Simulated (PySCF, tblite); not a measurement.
# C2H13AlN2Si: geometry, infrared bands and NMR shifts

Aim: predict the infrared bands and NMR shifts of C2H13AlN2Si (`C[NH][Al@H-]([NH3+])[CH2][SiH3]`).

The runs use tblite 0.8.0 and PySCF 2.14.0, with density-fitted response routines of our own; the level of theory stands in each step. All values are computed, except where a source is named. Atoms are numbered from 0 throughout.

## Step 1: The starting structure

19 atoms, charge 0, multiplicity 1; geometry from: force field or distance geometry start.

Bonds of the start (Å): C0–N1 1.43, N1–Al2 1.89, Al2–N3 1.91, Al2–C4 1.97, C4–Si5 1.85, C0–H6 1.11, C0–H7 1.13, C0–H8 1.10, N1–H9 1.05, Al2–H10 1.60, N3–H11 1.04, N3–H12 1.05, N3–H13 1.04, C4–H14 1.11, C4–H15 1.10, Si5–H16 1.47, Si5–H17 1.47, Si5–H18 1.48.

## Step 2: Geometry optimisation with GFN2-xTB

The job: settings as JSON, then the geometry in Å.

```
{"job": {"kind": "relax", "xc": "GFN2-xTB", "basis": "xTB"}, "charge": 0, "multiplicity": 1}
C     -1.375200     2.247600     0.144300
N     -0.948000     0.995100     0.689700
Al    -0.493900    -0.313900    -0.601100
N     -1.218100    -1.992300    -0.049600
C      1.442600    -0.579900    -0.838000
Si     2.434300    -0.146100     0.668200
H     -1.788400     2.175300    -0.879800
H     -2.195000     2.688500     0.779100
H     -0.518500     2.936500     0.194800
H     -1.746300     0.614700     1.261800
H     -1.163900     0.102200    -1.991500
H     -0.649400    -2.742700    -0.486500
H     -2.195600    -2.102400    -0.407600
H     -1.196900    -2.014900     0.991500
H      1.587300    -1.669000    -0.995300
H      1.826800    -0.086200    -1.740300
H      2.577200    -1.306000     1.562000
H      1.813800     0.943500     1.441900
H      3.797600     0.259200     0.249100
```

Launch:

```bash
> OMP_NUM_THREADS=1 python probes_run.py task.json out
```

One launch serves the whole session: the jobs run in the order shown.

What it wrote:

```text
step      E/eV     max force
  0    -531.17282    3.002
  1    -531.45390    1.973
  2    -531.59186    0.923
  3    -531.65908    0.669
  4    -531.71341    0.522
  5    -531.73895    0.528
  6    -531.76424    0.571
  7    -531.79090    0.563
  8    -531.81856    0.453
  9    -531.84550    0.441
 10    -531.87553    0.406
 11    -531.90485    0.409
 12    -531.92337    0.336
 13    -531.93315    0.219
 14    -531.93968    0.452
 15    -531.94696    0.294
 16    -531.95471    0.218
 17    -531.96445    0.161
 18    -531.96803    0.157
 19    -531.97587    0.183
 20    -531.98052    0.175
 21    -531.98492    0.134
 22    -531.98908    0.200
 23    -531.99405    0.177
 24    -531.99905    0.324
 25    -532.00375    0.178
 26    -532.00825    0.134
 27    -532.01182    0.191
 28    -532.01539    0.182
 29    -532.01889    0.159
 30    -532.02168    0.171
 31    -532.02419    0.155
 32    -532.02691    0.197
 33    -532.03024    0.190
 34    -532.03394    0.180
 35    -532.03720    0.127
 36    -532.03957    0.126
 37    -532.04144    0.134
 38    -532.04332    0.127
 39    -532.04550    0.139
 40    -532.04763    0.099
 41    -532.04936    0.094
 42    -532.05091    0.081
 43    -532.05262    0.133
 44    -532.05415    0.155
 45    -532.05578    0.132
 46    -532.05705    0.080
 47    -532.05822    0.087
 48    -532.05940    0.128
 49    -532.06169    0.145
 50    -532.06394    0.138
 51    -532.06565    0.084
 52    -532.06667    0.087
 53    -532.06771    0.084
 54    -532.06904    0.123
 55    -532.07037    0.126
 56    -532.07140    0.080
 57    -532.07226    0.098
 58    -532.07311    0.074
 59    -532.07392    0.062
 60    -532.07454    0.060
 61    -532.07528    0.100
 62    -532.07628    0.126
 63    -532.07752    0.108
 64    -532.07857    0.078
 65    -532.07927    0.061
 66    -532.07992    0.072
 67    -532.08073    0.094
 68    -532.08168    0.110
 69    -532.08262    0.079
 70    -532.08345    0.066
 71    -532.08408    0.093
 72    -532.08536    0.108
 73    -532.08644    0.074
 74    -532.08712    0.052
 75    -532.08750    0.046
 76    -532.08798    0.060
 77    -532.08865    0.089
 78    -532.08948    0.090
 79    -532.09030    0.077
 80    -532.09112    0.088
 81    -532.09203    0.091
 82    -532.09311    0.108
 83    -532.09410    0.087
 84    -532.09490    0.047
 85    -532.09537    0.061
 86    -532.09618    0.067
 87    -532.09706    0.089
 88    -532.09811    0.078
 89    -532.09916    0.088
 90    -532.10014    0.089
 91    -532.10110    0.106
 92    -532.10227    0.069
 93    -532.10351    0.056
 94    -532.10433    0.059
 95    -532.10477    0.053
 96    -532.10513    0.037
 97    -532.10545    0.040
 98    -532.10585    0.045
 99    -532.10619    0.040
100    -532.10656    0.051
101    -532.10699    0.046
102    -532.10747    0.051
103    -532.10788    0.063
104    -532.10821    0.052
105    -532.10853    0.036
106    -532.10900    0.037
107    -532.10933    0.038
108    -532.10968    0.039
109    -532.10992    0.037
110    -532.11023    0.041
111    -532.11066    0.059
112    -532.11124    0.075
113    -532.11187    0.078
114    -532.11252    0.072
115    -532.11319    0.066
116    -532.11389    0.074
117    -532.11450    0.084
118    -532.11544    0.088
119    -532.11689    0.099
120    -532.11824    0.130
121    -532.11970    0.097
122    -532.12061    0.064
123    -532.12106    0.044
124    -532.12125    0.032
125    -532.12140    0.035
126    -532.12155    0.039
127    -532.12173    0.038
128    -532.12206    0.036
129    -532.12232    0.038
130    -532.12268    0.046
131    -532.12298    0.040
132    -532.12326    0.037
133    -532.12350    0.038
134    -532.12376    0.049
135    -532.12404    0.047
136    -532.12437    0.053
137    -532.12475    0.041
138    -532.12525    0.058
139    -532.12587    0.069
140    -532.12665    0.072
141    -532.12750    0.068
142    -532.12831    0.075
143    -532.12893    0.061
144    -532.12933    0.040
145    -532.12960    0.041
146    -532.12985    0.045
147    -532.13021    0.053
148    -532.13066    0.052
149    -532.13114    0.055
150    -532.13153    0.058
151    -532.13183    0.049
152    -532.13211    0.046
153    -532.13238    0.045
154    -532.13263    0.043
155    -532.13286    0.056
156    -532.13306    0.043
157    -532.13323    0.025
158    -532.13335    0.021
159    -532.13349    0.030
160    -532.13366    0.043
161    -532.13388    0.046
162    -532.13416    0.054
163    -532.13445    0.048
164    -532.13472    0.045
165    -532.13493    0.033
166    -532.13511    0.042
167    -532.13530    0.040
168    -532.13562    0.048
169    -532.13623    0.059
170    -532.13708    0.064
171    -532.13799    0.066
172    -532.13869    0.108
173    -532.13927    0.095
174    -532.14022    0.057
175    -532.14093    0.050
176    -532.14203    0.063
177    -532.14245    0.078
178    -532.14292    0.062
179    -532.14342    0.056
180    -532.14375    0.046
181    -532.14419    0.058
182    -532.14474    0.056
183    -532.14525    0.094
184    -532.14587    0.063
185    -532.14669    0.045
186    -532.14715    0.047
187    -532.14745    0.032
188    -532.14766    0.033
189    -532.14787    0.032
190    -532.14803    0.025
191    -532.14817    0.036
192    -532.14836    0.026
193    -532.14854    0.030
194    -532.14875    0.032
195    -532.14895    0.034
196    -532.14917    0.035
197    -532.14939    0.033
198    -532.14967    0.052
199    -532.14997    0.054
200    -532.15025    0.032
201    -532.15041    0.025
202    -532.15053    0.032
203    -532.15062    0.029
204    -532.15074    0.020
205    -532.15087    0.024
206    -532.15103    0.027
207    -532.15124    0.031
208    -532.15145    0.029
209    -532.15167    0.032
210    -532.15182    0.038
211    -532.15193    0.023
212    -532.15202    0.015
213    -532.15208    0.012
214    -532.15211    0.012
215    -532.15215    0.012
216    -532.15218    0.015
217    -532.15222    0.016
218    -532.15226    0.016
219    -532.15230    0.015
220    -532.15234    0.019
221    -532.15238    0.021
222    -532.15242    0.020
223    -532.15246    0.017
224    -532.15250    0.018
225    -532.15254    0.013
226    -532.15260    0.021
227    -532.15270    0.028
228    -532.15284    0.029
229    -532.15296    0.024
230    -532.15305    0.016
231    -532.15311    0.015
232    -532.15316    0.015
233    -532.15322    0.014
234    -532.15328    0.014
235    -532.15332    0.015
236    -532.15335    0.011
237    -532.15337    0.009
```

Along the way: (not every step is listed)

```
step  energy from step 0 (eV)  largest force (eV/Å)
   0                   0.0000                3.0017
   1                  -0.2811                1.9725
   2                  -0.4190                0.9235
   3                  -0.4863                0.6693
   4                  -0.5406                0.5218
   5                  -0.5661                0.5276
   6                  -0.5914                0.5714
   7                  -0.6181                0.5627
   8                  -0.6457                0.4528
  30                  -0.8489                0.1712
  52                  -0.8939                0.0873
  74                  -0.9143                0.0516
  96                  -0.9323                0.0366
 118                  -0.9426                0.0877
 140                  -0.9538                0.0717
 162                  -0.9613                0.0540
 184                  -0.9730                0.0628
 206                  -0.9782                0.0273
 228                  -0.9800                0.0286
 232                  -0.9803                0.0147
 233                  -0.9804                0.0141
 234                  -0.9805                0.0145
 235                  -0.9805                0.0151
 236                  -0.9805                0.0106
 237                  -0.9805                0.0090
```

Distances of close pairs at the start and the end, largest changes first:

```
   bond  before (Å)  after (Å)  change (Å)
 Al2–N3       1.909      2.073      +0.163
 N1–Al2       1.894      1.802      -0.092
 Al2–C4       1.969      2.019      +0.050
Al2–H10       1.599      1.556      -0.043
  N1–H9       1.053      1.015      -0.038
 C4–Si5       1.855      1.888      +0.033
 N3–H12       1.047      1.015      -0.031
  C0–H7       1.127      1.096      -0.031
```

The end geometry stands in the next job.

## Step 3: Infrared spectrum with GFN2-xTB

The job: settings as JSON, then the geometry in Å.

```
{"job": {"kind": "ir", "xc": "GFN2-xTB", "basis": "xTB"}, "charge": 0, "multiplicity": 1}
C     -1.381209     2.400692     0.064891
N     -1.594317     0.962098     0.126617
Al    -0.707531    -0.296068    -0.809706
N     -0.891339    -1.904015     0.485203
C      1.301639    -0.164427    -0.962573
Si     2.421811    -0.568253     0.502645
H     -0.475227     2.592360    -0.508924
H     -2.209953     2.923075    -0.426919
H     -1.253064     2.836191     1.063242
H     -2.432168     0.781582     0.671257
H     -1.450131    -0.936668    -2.017740
H     -0.500830    -2.719089     0.023201
H     -1.850616    -2.111430     0.745617
H     -0.349425    -1.724404     1.326532
H      1.620803    -0.786197    -1.810772
H      1.539060     0.862656    -1.273257
H      2.376296    -2.021803     0.785870
H      1.994859     0.107862     1.737763
H      3.831537    -0.224911     0.269593
```

What it wrote:

```text
mode    cm-1     km/mol
  1     -15.4      0.27
  2      45.2      3.31
  3      68.9      2.82
  4      93.0      2.59
  5     104.4      3.07
  6     110.9      9.93
  7     124.0      0.62
  8     161.7      7.89
  9     177.3      2.33
 10     205.7      0.33
 11     331.0     13.74
 12     342.6     39.23
 13     384.8     38.64
 14     412.3      6.38
 15     460.6     24.52
 16     512.8     68.37
 17     539.7     20.74
 18     543.4     53.86
 19     599.0    170.97
 20     620.6    364.00
 21     734.5    492.61
 22     784.0     54.87
 23     812.7    201.74
 24     815.5    250.76
 25     821.0    444.27
 26     947.7      4.92
 27    1015.2     36.98
 28    1028.5    122.53
 29    1110.1      1.95
 30    1114.5     82.06
 31    1197.4    258.42
 32    1342.0     40.69
 33    1419.1      4.65
 34    1440.0      0.30
 35    1484.4     46.10
 36    1490.6     45.11
 37    1494.9      1.16
 38    1510.6      1.49
 39    1726.1    413.84
 40    2088.3    462.63
 41    2176.6    422.69
 42    2200.2    286.80
 43    2860.5     88.37
 44    2880.0     34.43
 45    2883.2     86.49
 46    2914.6    109.87
 47    2998.7     38.29
 48    3342.7     27.88
 49    3384.0     19.74
 50    3404.8     11.54
 51    3412.2     10.21
```

The strongest bands and the atoms that carry them (share of the mass-weighted mode):

```
cm⁻¹  km/mol                                  atoms
 621   364.0  H10 34 %, C4 17 %, Al2 12 %, H16 12 %
 734   492.6            Al2 37 %, H10 21 %, N1 13 %
 821   444.3           H16 36 %, H18 31 %, Si5 15 %
1197   258.4  H13 29 %, H11 28 %, H12 27 %, N3 16 %
1726   413.8                               H10 96 %
2088   462.6                               H16 96 %
2177   422.7                               H17 86 %
2200   286.8                     H18 87 %, H17 10 %
```

## Step 4: NMR shieldings: PBE0/pcSseg-1

Same as in step 3 but for these lines:

```diff
@@ -1,2 +1,2 @@
-{"job": {"kind": "ir", "xc": "GFN2-xTB", "basis": "xTB"}, "charge": 0, "multiplicity": 1}
+{"job": {"kind": "nmr", "xc": "PBE0", "basis": "pcSseg-1"}, "charge": 0, "multiplicity": 1}
 C     -1.381209     2.400692     0.064891
```

Level: GIAO PBE0/pcSseg-1 NMR shielding, non-relativistic, gas phase.

What it wrote:

```text
coarse grid: 15608 points
cycle   1  E = -724.8740163831  dE =  6.675e-02  |g| = 6.235e-01  |ddm| = 3.655e+00
cycle   2  E = -724.8028551532  dE =  7.116e-02  |g| = 8.306e-01  |ddm| = 1.585e+00
cycle   3  E = -724.9705334270  dE = -1.677e-01  |g| = 7.943e-02  |ddm| = 1.031e+00
cycle   4  E = -724.9716178916  dE = -1.084e-03  |g| = 3.679e-02  |ddm| = 9.557e-02
cycle   5  E = -724.9719151185  dE = -2.972e-04  |g| = 7.552e-03  |ddm| = 3.658e-02
cycle   6  E = -724.9719290678  dE = -1.395e-05  |g| = 1.643e-03  |ddm| = 8.498e-03
cycle   7  E = -724.9719297118  dE = -6.440e-07  |g| = 4.272e-04  |ddm| = 1.709e-03
final grid: 138056 points
cycle   8  E = -724.9987291124  dE = -2.471e-05  |g| = 9.163e-03  |ddm| = 2.192e-02
cycle   9  E = -724.9987163783  dE =  1.273e-05  |g| = 1.191e-02  |ddm| = 1.840e-02
cycle  10  E = -724.9987484155  dE = -3.204e-05  |g| = 7.841e-04  |ddm| = 1.044e-02
cycle  11  E = -724.9987485287  dE = -1.131e-07  |g| = 2.409e-04  |ddm| = 7.414e-04
cycle  12  E = -724.9987485400  dE = -1.133e-08  |g| = 5.395e-05  |ddm| = 2.155e-04
cycle  13  E = -724.9987485405  dE = -5.334e-10  |g| = 2.138e-05  |ddm| = 6.881e-05
converged SCF energy = -724.9987485405

GIAO shielding tensors (ppm)
atom      isotropic    diamagn.    paramagn.     s11        s22        s33       span
  0 C      152.910     241.394     -88.484    127.007    147.428    184.295     57.287
  1 N      246.900     322.605     -75.705    221.680    242.405    276.615     54.935
  2 Al     429.205     797.198    -367.993    385.071    433.606    468.939     83.867
  3 N      230.827     319.022     -88.195    219.933    230.279    242.269     22.336
  4 C      206.532     256.993     -50.461    199.322    203.783    216.492     17.170
  5 Si     427.403     880.325    -452.921    390.552    407.327    484.331     93.779
  6 H       29.048      30.383      -1.335     24.292     28.905     33.947      9.655
  7 H       28.599      27.050       1.549     23.105     26.431     36.261     13.155
  8 H       28.645      28.784      -0.139     23.424     26.498     36.013     12.589
  9 H       32.416      33.869      -1.453     23.067     32.508     41.672     18.605
 10 H       27.513      30.911      -3.398     24.199     25.084     33.256      9.057
 11 H       29.963      30.698      -0.735     23.935     26.530     39.424     15.489
 12 H       29.893      30.219      -0.326     23.704     25.892     40.084     16.380
 13 H       29.503      32.633      -3.130     23.692     26.755     38.063     14.372
 14 H       32.740      31.537       1.203     27.561     29.417     41.242     13.681
 15 H       32.285      32.699      -0.414     27.376     29.579     39.898     12.521
 16 H       27.924      30.329      -2.405     24.406     26.803     32.563      8.156
 17 H       27.696      30.479      -2.783     24.105     26.600     32.385      8.279
 18 H       27.497      28.874      -1.377     23.707     24.999     33.787     10.080
```

It took 66 s on 1 thread of Intel Xeon at 2.50GHz, shared host; peak memory 0.84 GiB.

The references, computed at this level on geometries of the same kind, shield at (ppm): 1H TMS 31.72, 13C TMS 186.9, 29Si TMS 349.2, 15N NH3 267.7, 27Al AlH4- 490.0. Their shielding less the atom's gives the shift. The references are single molecules in the gas phase, so shifts against H2O, NH3, PH3, H3PO4 or CFCl3 are not on the usual liquid scales and can be off by tens of ppm. Shifts against hydride references such as AlH4− lie on their own scale. Atoms listed in one row are averaged.

```
        atoms                                     environment  σ (ppm)  δ (ppm)
           C0                       methyl carbon bonded to N    152.9     34.0
           C4                     sp3 CH2 bonded to Al and Si    206.5    -19.6
          H10       hydrogen on an aluminium bonded to C, 2 N    27.51     4.20
H16, H17, H18               hydrogen on a silicon bonded to C    27.71     4.01
   H6, H7, H8         hydrogen on a methyl carbon bonded to N    28.76     2.95
H11, H12, H13  hydrogen on a donor nitrogen of a Lewis adduct    29.79     1.93
          H15      hydrogen on an sp3 CH2 bonded to Al and Si    32.28    -0.57
           H9          hydrogen on a nitrogen bonded to C, Al    32.42    -0.70
          H14      hydrogen on an sp3 CH2 bonded to Al and Si    32.74    -1.02
           N3                donor nitrogen of a Lewis adduct    230.8     36.9
           N1                     nitrogen bonded to C, Al, H    246.9     20.8
          Al2                   aluminium bonded to C, 2 N, H    429.2     60.8
          Si5                        silicon bonded to C, 3 H    427.4    -78.2
```

The run also stored atomic charges by several schemes (e):

```
atoms  Mulliken    IAO  Hirshfeld  ESP fit
   C0     -0.08  -0.28      -0.08     0.00
   N1     -0.79  -0.73      -0.33    -0.85
  Al2      1.00   0.86       0.40     0.88
   N3     -0.48  -0.61      -0.16    -0.85
   C4     -0.95  -0.90      -0.31    -0.55
  Si5      0.44   0.58       0.28     0.47
```

Mayer bond orders: C0–N1 0.99, N1–Al2 0.93, Al2–N3 0.34, Al2–C4 0.70, C4–Si5 1.00.

## Step 5: Summary of results

| quantity | value |
| --- | --- |
| strongest single infrared mode (GFN2-xTB) | 734 cm⁻¹, 493 km/mol |
| zero-point energy (GFN2-xTB) | 89.6 kcal/mol |
| 13C shifts against TMS (PBE0/pcSseg-1) | 34.0, -19.6 ppm |
| 1H shifts against TMS (PBE0/pcSseg-1, means over atoms taken as alike) | 4.20, 4.01, 2.95, 1.93, -0.57, -0.70, -1.02 ppm |
| 15N shifts against NH3 (PBE0/pcSseg-1) | 36.9, 20.8 ppm |
| 27Al shifts against AlH4- (PBE0/pcSseg-1) | 60.8 ppm |
| 29Si shifts against TMS (PBE0/pcSseg-1) | -78.2 ppm |

**Reading.** Relaxing lowered the energy by 0.981 eV in 237 steps; the close pair that moved most is Al2–N3, from 1.909 to 2.073 Å. The lowest mode is slightly imaginary (15i cm⁻¹), a soft motion within the noise of the Hessian, so the minimum is not strictly shown. The strongest single mode, at 734 cm⁻¹, is carried by Al2, H10, N1. Unscaled tight-binding wavenumbers are off by several per cent, some by more. Its intensities can rank the bands wrongly. At PBE0/pcSseg-1: The largest span, 94 ppm, is at Si5, where the paramagnetic term is -453 ppm.
